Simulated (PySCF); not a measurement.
# SnTe (SMILES [Sn][Te]): M06-2X/STO-6G

What is the vertical singlet–triplet gap of SnTe at M06-2X/STO-6G? Input form: a Python script.

Program for the calculation: PySCF 2.14.0.

8 further runs of the same task are left out: 8 set aside as unsound or not needed.

## (1) The molecule

SnTe: 2 atoms, total charge 0, spin state singlet. As SMILES, `[Sn][Te]`. The shape is that of a PBE0-D4/def2-TZVP optimisation.

Bond lengths: Sn1–Te2 2.518 Å.

## (2) A single-point energy at M06-2X/STO-6G

The input, geometry.xyz:

```xyz
2

Sn     0.000000     0.000000     0.009440
Te     0.000000     0.000000     2.527330
```

The input, run.py:

```python
from pyscf import gto, dft

mol = gto.M(
    atom='geometry.xyz',
    basis='sto-6g',
    max_memory=1860,
    verbose=3,
    charge=0,
)

myscf = dft.RKS(mol)
myscf.xc = 'm06-2x'
myscf.conv_tol = 1e-10
myscf.grids.level = 5
myscf.kernel()
if not myscf.converged:
    myscf = myscf.newton().run(myscf.mo_coeff, myscf.mo_occ)

e_final = myscf.e_tot
print('Final energy', e_final)
```

Launch:

```
OMP_NUM_THREADS=1 python run.py
```

Standard output:

```text
converged SCF energy = -12579.9525499362
Final energy -12579.952549936212
```

It took 12 s on 1 thread of Arm Neoverse V1, shared host; peak memory 0.31 GiB.

## (3) The triplet, same level

The input, calc.py:

```python
from pyscf import gto, dft

mol = gto.M(
    atom='Sn 0.000000 0.000000 0.009440; Te -0.000000 -0.000000 2.527330',
    max_memory=1860,
    verbose=4,
    spin=2,
    basis='sto-6g',
)

calc0 = dft.UKS(mol, xc='m06-2x')
calc0.conv_tol = 1e-10
calc0.grids.level = 5
calc0.kernel()
if not calc0.converged:
    calc0 = calc0.newton().run(calc0.mo_coeff, calc0.mo_occ)

e_tot = calc0.e_tot
print('Final energy', e_tot)
```

Launch:

```
OMP_NUM_THREADS=1 python calc.py
```

Standard output:

```text
PySCF version 2.14.0

[INPUT] num. atoms = 2
[INPUT] num. electrons = 102
[INPUT] charge = 0
[INPUT] spin (= nelec alpha-beta = 2S) = 2
[INPUT] symmetry False subgroup None
[INPUT] Mole.unit = angstrom
[INPUT] Symbol           X                Y                Z      unit          X                Y                Z       unit  Magmom
[INPUT]  1 Sn     0.000000000000   0.000000000000   0.009440000000 AA    0.000000000000   0.000000000000   0.017839014616 Bohr   0.0
[INPUT]  2 Te     0.000000000000   0.000000000000   2.527330000000 AA    0.000000000000   0.000000000000   4.775961526397 Bohr   0.0

nuclear repulsion = 546.434017527374
number of shells = 22
number of NR pGTOs = 324
number of NR cGTOs = 54
basis = sto-6g
ecp = {}

[... 33 lines left out ...]
[... the frontier-level lines of each cycle are left out ...]
[... 3 lines left out ...]
[... 5 lines left out ...]
[... 62 lines left out ...]
converged SCF energy = -12579.8733489639  <S^2> = 2.117331  2S+1 = 3.0772267
Final energy -12579.873348963853
```

It took 28 s on 1 thread of Arm Neoverse V1, shared host; peak memory 0.32 GiB.

## (4) What came out

At M06-2X/STO-6G:

| quantity | value |
| --- | --- |
| singlet: total energy | -12579.95255 Eh |
| singlet: dipole moment | 3.20 D |
| singlet: HOMO energy | -4.87 eV |
| singlet: LUMO energy | 1.04 eV |
| singlet: HOMO–LUMO gap | 5.91 eV |
| triplet: total energy | -12579.87335 Eh |
| triplet: dipole moment | 4.71 D |
| triplet: HOMO energy (highest over α and β) | -2.51 eV |
| triplet: LUMO energy (lowest over α and β) | -1.03 eV |
| triplet: ⟨S²⟩ | 2.117 |
| vertical energy of the triplet above the singlet | 2.155 eV |

What this shows: At this shape the triplet lies 2.16 eV (208 kJ/mol) above the singlet. In a minimal basis such a difference can be off by several eV, whatever the method. Relativity is left out (singlet) although the molecule holds a heavy atom. ⟨S²⟩ (triplet) is 2.12 where a pure triplet has 2.00: the reference is spin-contaminated. Relativity is left out (triplet) although the molecule holds a heavy atom.
